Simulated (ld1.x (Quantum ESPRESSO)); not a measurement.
# Probing ld1.x with odd inputs (Sn, TM), part 2 of 3

Aim: generate and test a potential, then make single odd or senseless changes to its input and see how the program answers each.

ld1.x (Quantum ESPRESSO) 7.5; LDA (PZ), scalar-relativistic. Earlier steps stand in the parts before.

## Step 3: Transferability test

File Sn.test.in:

```
 &input
   title='Sn', zed=50., rel=1, dft='PZ', iswitch=2,
   config='[Kr] 4d10 5s1.75 5p2.25'
 /
 &test
   file_pseudo='Sn.UPF', nconf=10,
   configts(1)='4s2 4p6 4d10 5s1.75 5p2.25',
   configts(2)='4s2 4p6 4d10 5s2 5p2',
   configts(3)='4s2 4p6 4d10 5s2 5p1',
   configts(4)='4s2 4p6 4d10 5s2 5p0',
   configts(5)='4s2 4p6 4d10 5s1 5p2',
   configts(6)='4s2 4p6 4d9 5s2 5p2',
   configts(7)='4s2 4p6 4d10 5s2 5p1.5',
   configts(8)='4s2 4p6 4d10 5s1 5p0',
   configts(9)='4s2 4p6 4d10 5s1.75 5p2.25', lsdts(9)=1,
   configts(10)='4s2 4p6 4d10 5s2 5p2', lsdts(10)=1
 /
```

Launch:

```console
$ ld1.x < Sn.test.in > Sn.test.out
```

Sn.test.out, the pseudopotential blocks:

```text
     ---------------------- Testing the pseudopotential ----------------------

     Sn
     scalar relativistic calculation

     atomic number is 50.00   valence charge is 22.00
     dft =PZ   lsd =0 sic =0 latt =0  beta=0.20 tr2=1.0E-14
     mesh =1243 r(mesh) = 100.78374 xmin = -7.00 dx = 0.01250

     n l     nl             e AE (Ry)        e PS (Ry)    De AE-PS (Ry)
     1 0     4S   1( 2.00)       -9.85212       -9.85229        0.00017
     2 1     4P   1( 6.00)       -6.61106       -6.61124        0.00018
     3 2     4D   1(10.00)       -1.93112       -1.93113        0.00001
     2 0     5S   1( 1.75)       -0.81159       -0.83352        0.02194  !
     3 1     5P   1( 2.25)       -0.29639       -0.30273        0.00634  !

     eps = 3.6E-15  iter = 17

     Etot =  -12343.603657 Ry,   -6171.801828 Ha, -167943.283383 eV
     Etotps =  -425.758688 Ry,    -212.879344 Ha,   -5792.742059 eV

     Ekin =     153.723686 Ry,      76.861843 Ha,    2091.517299 eV
     Encl =    -886.187088 Ry,    -443.093544 Ha,  -12057.189567 eV
     Ehrt =     355.895140 Ry,     177.947570 Ha,    4842.200065 eV
     Ecxc =     -34.782088 Ry,     -17.391044 Ha,    -473.234422 eV
     Epseu=     -14.408339 Ry,      -7.204169 Ha,    -196.035436 eV

     ---------------------- End of pseudopotential test ----------------------

     ---------------------- Testing the pseudopotential ----------------------

     Sn
     scalar relativistic calculation

     atomic number is 50.00   valence charge is 22.00
     dft =PZ   lsd =0 sic =0 latt =0  beta=0.20 tr2=1.0E-14
     mesh =1243 r(mesh) = 100.78374 xmin = -7.00 dx = 0.01250

     n l     nl             e AE (Ry)        e PS (Ry)    De AE-PS (Ry)
     1 0     4S   1( 2.00)       -9.82320       -9.82246       -0.00074
     2 1     4P   1( 6.00)       -6.58226       -6.58160       -0.00065
     3 2     4D   1(10.00)       -1.90340       -1.90273       -0.00067
     2 0     5S   1( 2.00)       -0.79485       -0.81631        0.02146  !
     3 1     5P   1( 2.00)       -0.28469       -0.29076        0.00608  !

     eps = 8.6E-15  iter = 17

     Etot =  -12343.731820 Ry,   -6171.865910 Ha, -167945.027140 eV
     Etotps =  -425.890725 Ry,    -212.945363 Ha,   -5794.538513 eV
     dEtot_ae =      -0.128164 Ry
     dEtot_ps =      -0.132037 Ry,   Delta E=       0.003873 Ry

     Ekin =     153.617535 Ry,      76.808768 Ha,    2090.073046 eV
     Encl =    -886.805076 Ry,    -443.402538 Ha,  -12065.597721 eV
     Ehrt =     356.484249 Ry,     178.242125 Ha,    4850.215297 eV
     Ecxc =     -34.813967 Ry,     -17.406983 Ha,    -473.668145 eV
     Epseu=     -14.373468 Ry,      -7.186734 Ha,    -195.560989 eV

     ---------------------- End of pseudopotential test ----------------------

     ---------------------- Testing the pseudopotential ----------------------

     Sn
     scalar relativistic calculation

     atomic number is 50.00   valence charge is 22.00
     dft =PZ   lsd =0 sic =0 latt =0  beta=0.20 tr2=1.0E-14
     mesh =1243 r(mesh) = 100.78374 xmin = -7.00 dx = 0.01250

     n l     nl             e AE (Ry)        e PS (Ry)    De AE-PS (Ry)
     1 0     4S   1( 2.00)      -10.41561      -10.42136        0.00575  !
     2 1     4P   1( 6.00)       -7.17457       -7.18031        0.00575  !
     3 2     4D   1(10.00)       -2.49354       -2.49905        0.00551  !
     2 0     5S   1( 2.00)       -1.33488       -1.36264        0.02776  !
     3 1     5P   1( 1.00)       -0.77361       -0.78478        0.01117  !

     eps = 6.2E-15  iter = 16

     Etot =  -12343.210118 Ry,   -6171.605059 Ha, -167937.929014 eV
     Etotps =  -425.360323 Ry,    -212.680162 Ha,   -5787.322026 eV
     dEtot_ae =       0.393539 Ry
     dEtot_ps =       0.398365 Ry,   Delta E=      -0.004826 Ry

     Ekin =     153.244509 Ry,      76.622254 Ha,    2084.997759 eV
     Encl =    -873.629097 Ry,    -436.814549 Ha,  -11886.329402 eV
     Ehrt =     343.775283 Ry,     171.887641 Ha,    4677.301002 eV
     Ecxc =     -34.385993 Ry,     -17.192996 Ha,    -467.845263 eV
     Epseu=     -14.365025 Ry,      -7.182513 Ha,    -195.446122 eV

     ---------------------- End of pseudopotential test ----------------------

     ---------------------- Testing the pseudopotential ----------------------

     Sn
     scalar relativistic calculation

     atomic number is 50.00   valence charge is 22.00
     dft =PZ   lsd =0 sic =0 latt =0  beta=0.20 tr2=1.0E-14
     mesh =1243 r(mesh) = 100.78374 xmin = -7.00 dx = 0.01250

     n l     nl             e AE (Ry)        e PS (Ry)    De AE-PS (Ry)
     1 0     4S   1( 2.00)      -11.11615      -11.12945        0.01330  !
     2 1     4P   1( 6.00)       -7.87466       -7.88773        0.01307  !
     3 2     4D   1(10.00)       -3.18876       -3.20107        0.01231  !
     2 0     5S   1( 2.00)       -1.95023       -1.98513        0.03490  !
     3 1     5P   1( 0.00)       -1.33277       -1.34961        0.01683  !

     eps = 4.7E-15  iter = 15

     Etot =  -12342.161717 Ry,   -6171.080858 Ha, -167923.664793 eV
     Etotps =  -424.297715 Ry,    -212.148858 Ha,   -5772.864507 eV
     dEtot_ae =       1.441940 Ry
     dEtot_ps =       1.460973 Ry,   Delta E=      -0.019033 Ry

     Ekin =     152.591892 Ry,      76.295946 Ha,    2076.118452 eV
     Encl =    -858.065580 Ry,    -429.032790 Ha,  -11674.576962 eV
     Ehrt =     329.420039 Ry,     164.710020 Ha,    4481.987965 eV
     Ecxc =     -33.886506 Ry,     -16.943253 Ha,    -461.049407 eV
     Epseu=     -14.357560 Ry,      -7.178780 Ha,    -195.344556 eV

     ---------------------- End of pseudopotential test ----------------------

     ---------------------- Testing the pseudopotential ----------------------

     Sn
     scalar relativistic calculation

     atomic number is 50.00   valence charge is 22.00
     dft =PZ   lsd =0 sic =0 latt =0  beta=0.20 tr2=1.0E-14
     mesh =1243 r(mesh) = 100.78374 xmin = -7.00 dx = 0.01250

     n l     nl             e AE (Ry)        e PS (Ry)    De AE-PS (Ry)
     1 0     4S   1( 2.00)      -10.52812      -10.53770        0.00958  !
     2 1     4P   1( 6.00)       -7.28653       -7.29579        0.00926  !
     3 2     4D   1(10.00)       -2.60092       -2.60923        0.00830  !
     2 0     5S   1( 1.00)       -1.40056       -1.43030        0.02974  !
     3 1     5P   1( 2.00)       -0.82485       -0.83728        0.01244  !

     eps = 8.9E-15  iter = 15

     Etot =  -12342.641636 Ry,   -6171.320818 Ha, -167930.194423 eV
     Etotps =  -424.774863 Ry,    -212.387432 Ha,   -5779.356435 eV
     dEtot_ae =       0.962021 Ry
     dEtot_ps =       0.983825 Ry,   Delta E=      -0.021804 Ry

     Ekin =     153.710164 Ry,      76.855082 Ha,    2091.333317 eV
     Encl =    -871.235707 Ry,    -435.617854 Ha,  -11853.765668 eV
     Ehrt =     341.526815 Ry,     170.763408 Ha,    4646.709045 eV
     Ecxc =     -34.255023 Ry,     -17.127511 Ha,    -466.063325 eV
     Epseu=     -14.521113 Ry,      -7.260556 Ha,    -197.569803 eV

     ---------------------- End of pseudopotential test ----------------------

     ---------------------- Testing the pseudopotential ----------------------

     Sn
     scalar relativistic calculation

     atomic number is 50.00   valence charge is 22.00
     dft =PZ   lsd =0 sic =0 latt =0  beta=0.20 tr2=1.0E-14
     mesh =1243 r(mesh) = 100.78374 xmin = -7.00 dx = 0.01250

     n l     nl             e AE (Ry)        e PS (Ry)    De AE-PS (Ry)
     1 0     4S   1( 2.00)      -10.94649      -10.93885       -0.00764  !
     2 1     4P   1( 6.00)       -7.68538       -7.67913       -0.00625  !
     3 2     4D   1( 9.00)       -2.94233       -2.93587       -0.00645  !
     2 0     5S   1( 2.00)       -1.50361       -1.53382        0.03021  !
     3 1     5P   1( 2.00)       -0.88705       -0.89917        0.01212  !

     eps = 1.0E-15  iter = 17

     Etot =  -12341.323462 Ry,   -6170.661731 Ha, -167912.259751 eV
     Etotps =  -423.485005 Ry,    -211.742503 Ha,   -5761.807021 eV
     dEtot_ae =       2.280195 Ry
     dEtot_ps =       2.273683 Ry,   Delta E=       0.006512 Ry

     Ekin =     150.054888 Ry,      75.027444 Ha,    2041.600753 eV
     Encl =    -860.761825 Ry,    -430.380912 Ha,  -11711.261240 eV
     Ehrt =     334.823300 Ry,     167.411650 Ha,    4555.503067 eV
     Ecxc =     -33.577279 Ry,     -16.788640 Ha,    -456.842158 eV
     Epseu=     -14.024088 Ry,      -7.012044 Ha,    -190.807444 eV

     ---------------------- End of pseudopotential test ----------------------

     ---------------------- Testing the pseudopotential ----------------------

     Sn
     scalar relativistic calculation

     atomic number is 50.00   valence charge is 22.00
     dft =PZ   lsd =0 sic =0 latt =0  beta=0.20 tr2=1.0E-14
     mesh =1243 r(mesh) = 100.78374 xmin = -7.00 dx = 0.01250

     n l     nl             e AE (Ry)        e PS (Ry)    De AE-PS (Ry)
     1 0     4S   1( 2.00)      -10.10355      -10.10595        0.00240
     2 1     4P   1( 6.00)       -6.86259       -6.86504        0.00245
     3 2     4D   1(10.00)       -2.18295       -2.18531        0.00236
     2 0     5S   1( 2.00)       -1.05317       -1.07769        0.02452  !
     3 1     5P   1( 1.50)       -0.51819       -0.52676        0.00856  !

     eps = 1.1E-16  iter = 17

     Etot =  -12343.532181 Ry,   -6171.766091 Ha, -167942.310911 eV
     Etotps =  -425.687383 Ry,    -212.843692 Ha,   -5791.771901 eV
     dEtot_ae =       0.071475 Ry
     dEtot_ps =       0.071305 Ry,   Delta E=       0.000170 Ry

     Ekin =     153.465323 Ry,      76.732661 Ha,    2088.002086 eV
     Encl =    -880.566687 Ry,    -440.283343 Ha,  -11980.720116 eV
     Ehrt =     350.395111 Ry,     175.197556 Ha,    4767.368355 eV
     Ecxc =     -34.611983 Ry,     -17.305991 Ha,    -470.920014 eV
     Epseu=     -14.369147 Ry,      -7.184574 Ha,    -195.502211 eV

     ---------------------- End of pseudopotential test ----------------------

     ---------------------- Testing the pseudopotential ----------------------

     Sn
     scalar relativistic calculation

     atomic number is 50.00   valence charge is 22.00
     dft =PZ   lsd =0 sic =0 latt =0  beta=0.20 tr2=1.0E-14
     mesh =1243 r(mesh) = 100.78374 xmin = -7.00 dx = 0.01250

     n l     nl             e AE (Ry)        e PS (Ry)    De AE-PS (Ry)
     1 0     4S   1( 2.00)      -12.00469      -12.03124        0.02655  !
     2 1     4P   1( 6.00)       -8.76146       -8.78703        0.02558  !
     3 2     4D   1(10.00)       -4.06254       -4.08568        0.02314  !
     2 0     5S   1( 1.00)       -2.67965       -2.72505        0.04540  !
     3 1     5P   1( 0.00)       -1.99607       -2.02126        0.02518  !

     eps = 5.8E-15  iter = 15

     Etot =  -12339.850130 Ry,   -6169.925065 Ha, -167892.214057 eV
     Etotps =  -421.945696 Ry,    -210.972848 Ha,   -5740.863659 eV
     dEtot_ae =       3.753526 Ry
     dEtot_ps =       3.812992 Ry,   Delta E=      -0.059466 Ry

     Ekin =     152.195449 Ry,      76.097725 Ha,    2070.724578 eV
     Encl =    -838.451073 Ry,    -419.225537 Ha,  -11407.707999 eV
     Ehrt =     312.060770 Ry,     156.030385 Ha,    4245.803074 eV
     Ecxc =     -33.209631 Ry,     -16.604815 Ha,    -451.840048 eV
     Epseu=     -14.541212 Ry,      -7.270606 Ha,    -197.843265 eV

     ---------------------- End of pseudopotential test ----------------------

     ---------------------- Testing the pseudopotential ----------------------

     Sn
     scalar relativistic calculation

     atomic number is 50.00   valence charge is 22.00
     dft =PZ   lsd =1 sic =0 latt =0  beta=0.20 tr2=1.0E-14
     mesh =1243 r(mesh) = 100.78374 xmin = -7.00 dx = 0.01250

     n l     nl             e AE (Ry)        e PS (Ry)    De AE-PS (Ry)
     1 0     4S   1( 1.00)       -9.84124       -9.84311        0.00187
     2 1     4P   1( 3.00)       -6.60088       -6.60245        0.00158
     3 2     4D   1( 5.00)       -1.92610       -1.92696        0.00086
     2 0     5S   1( 1.00)       -0.84140       -0.86348        0.02209  !
     3 1     5P   1( 2.25)       -0.32692       -0.33361        0.00669  !
     1 0     4S   2( 1.00)       -9.83469       -9.83332       -0.00137
     2 1     4P   2( 3.00)       -6.59308       -6.59203       -0.00104
     3 2     4D   2( 5.00)       -1.90805       -1.90740       -0.00065
     2 0     5S   2( 0.75)       -0.74949       -0.77142        0.02193  !
     3 1     5P   2( 0.00)       -0.23449       -0.24042        0.00593  !

     eps = 9.1E-15  iter = 17

     Etot =  -12343.658937 Ry,   -6171.829468 Ha, -167944.035509 eV
     Etotps =  -425.814382 Ry,    -212.907191 Ha,   -5793.499810 eV
     dEtot_ae =      -0.055280 Ry
     dEtot_ps =      -0.055694 Ry,   Delta E=       0.000413 Ry

     Ekin =     153.772213 Ry,      76.886106 Ha,    2092.177535 eV
     Encl =    -886.501593 Ry,    -443.250796 Ha,  -12061.468627 eV
     Ehrt =     356.180027 Ry,     178.090014 Ha,    4846.076147 eV
     Ecxc =     -34.855618 Ry,     -17.427809 Ha,    -474.234839 eV
     Epseu=     -14.409411 Ry,      -7.204706 Ha,    -196.050025 eV

     ---------------------- End of pseudopotential test ----------------------

     ---------------------- Testing the pseudopotential ----------------------

     Sn
     scalar relativistic calculation

     atomic number is 50.00   valence charge is 22.00
     dft =PZ   lsd =1 sic =0 latt =0  beta=0.20 tr2=1.0E-14
     mesh =1243 r(mesh) = 100.78374 xmin = -7.00 dx = 0.01250

     n l     nl             e AE (Ry)        e PS (Ry)    De AE-PS (Ry)
     1 0     4S   1( 1.00)       -9.81600       -9.81642        0.00042
     2 1     4P   1( 3.00)       -6.57549       -6.57579        0.00030
     3 2     4D   1( 5.00)       -1.90024       -1.90016       -0.00008
     2 0     5S   1( 1.00)       -0.81891       -0.84048        0.02157  !
     3 1     5P   1( 2.00)       -0.31028       -0.31665        0.00638  !
     1 0     4S   2( 1.00)       -9.81146       -9.80967       -0.00180
     2 1     4P   2( 3.00)       -6.57018       -6.56867       -0.00150
     3 2     4D   2( 5.00)       -1.88781       -1.88668       -0.00113
     2 0     5S   2( 1.00)       -0.74975       -0.77118        0.02143  !
     3 1     5P   2( 0.00)       -0.23806       -0.24375        0.00570  !

     eps = 7.3E-15  iter = 17

     Etot =  -12343.766725 Ry,   -6171.883363 Ha, -167945.502045 eV
     Etotps =  -425.925953 Ry,    -212.962977 Ha,   -5795.017816 eV
     dEtot_ae =      -0.163069 Ry
     dEtot_ps =      -0.167265 Ry,   Delta E=       0.004196 Ry

     Ekin =     153.646548 Ry,      76.823274 Ha,    2090.467775 eV
     Encl =    -887.014462 Ry,    -443.507231 Ha,  -12068.446569 eV
     Ehrt =     356.676363 Ry,     178.338182 Ha,    4852.829140 eV
     Ecxc =     -34.860964 Ry,     -17.430482 Ha,    -474.307574 eV
     Epseu=     -14.373438 Ry,      -7.186719 Ha,    -195.560588 eV

     ---------------------- End of pseudopotential test ----------------------
```

Excitation and ionisation energies from 4s2 4p6 4d10 5s1.75 5p2.25, with the error of the potential. Spin-polarised rows fill open shells by Hund's rule and count from the unpolarised reference. The frozen-core shift comes from a second all-electron run, not shown, with the core orbitals held at their reference shape; it is that run's ΔE less the relaxed one.

| valence configuration | charge | ΔE all-electron (eV) | error AE − PS (meV) | frozen-core shift (meV) |
| --- | --- | --- | --- | --- |
| 4s2 4p6 4d10 5s2 5p2 | 0 | -1.744 | +53 | 0.0 |
| 4s2 4p6 4d10 5s2 5p1 | +1 | 5.354 | -66 | +1.3 |
| 4s2 4p6 4d10 5s2 5p0 | +2 | 19.619 | -259 | +3.9 |
| 4s2 4p6 4d10 5s1 5p2 | +1 | 13.089 | -297 | +1.5 |
| 4s2 4p6 4d9 5s2 5p2 | +1 | 31.024 | +89 | -3.7 |
| 4s2 4p6 4d10 5s2 5p1.5 | +0.5 | 0.972 | +2.3 | +0.4 |
| 4s2 4p6 4d10 5s1 5p0 | +3 | 51.069 | -809 | +8.0 |
| 4s2 4p6 4d10 5s1.75 5p2.25 (spin-polarised) | 0 | -0.752 | +5.6 | -0.1 |
| 4s2 4p6 4d10 5s2 5p2 (spin-polarised) | 0 | -2.219 | +57 | -0.1 |

(Continued in part 3 of 3.)
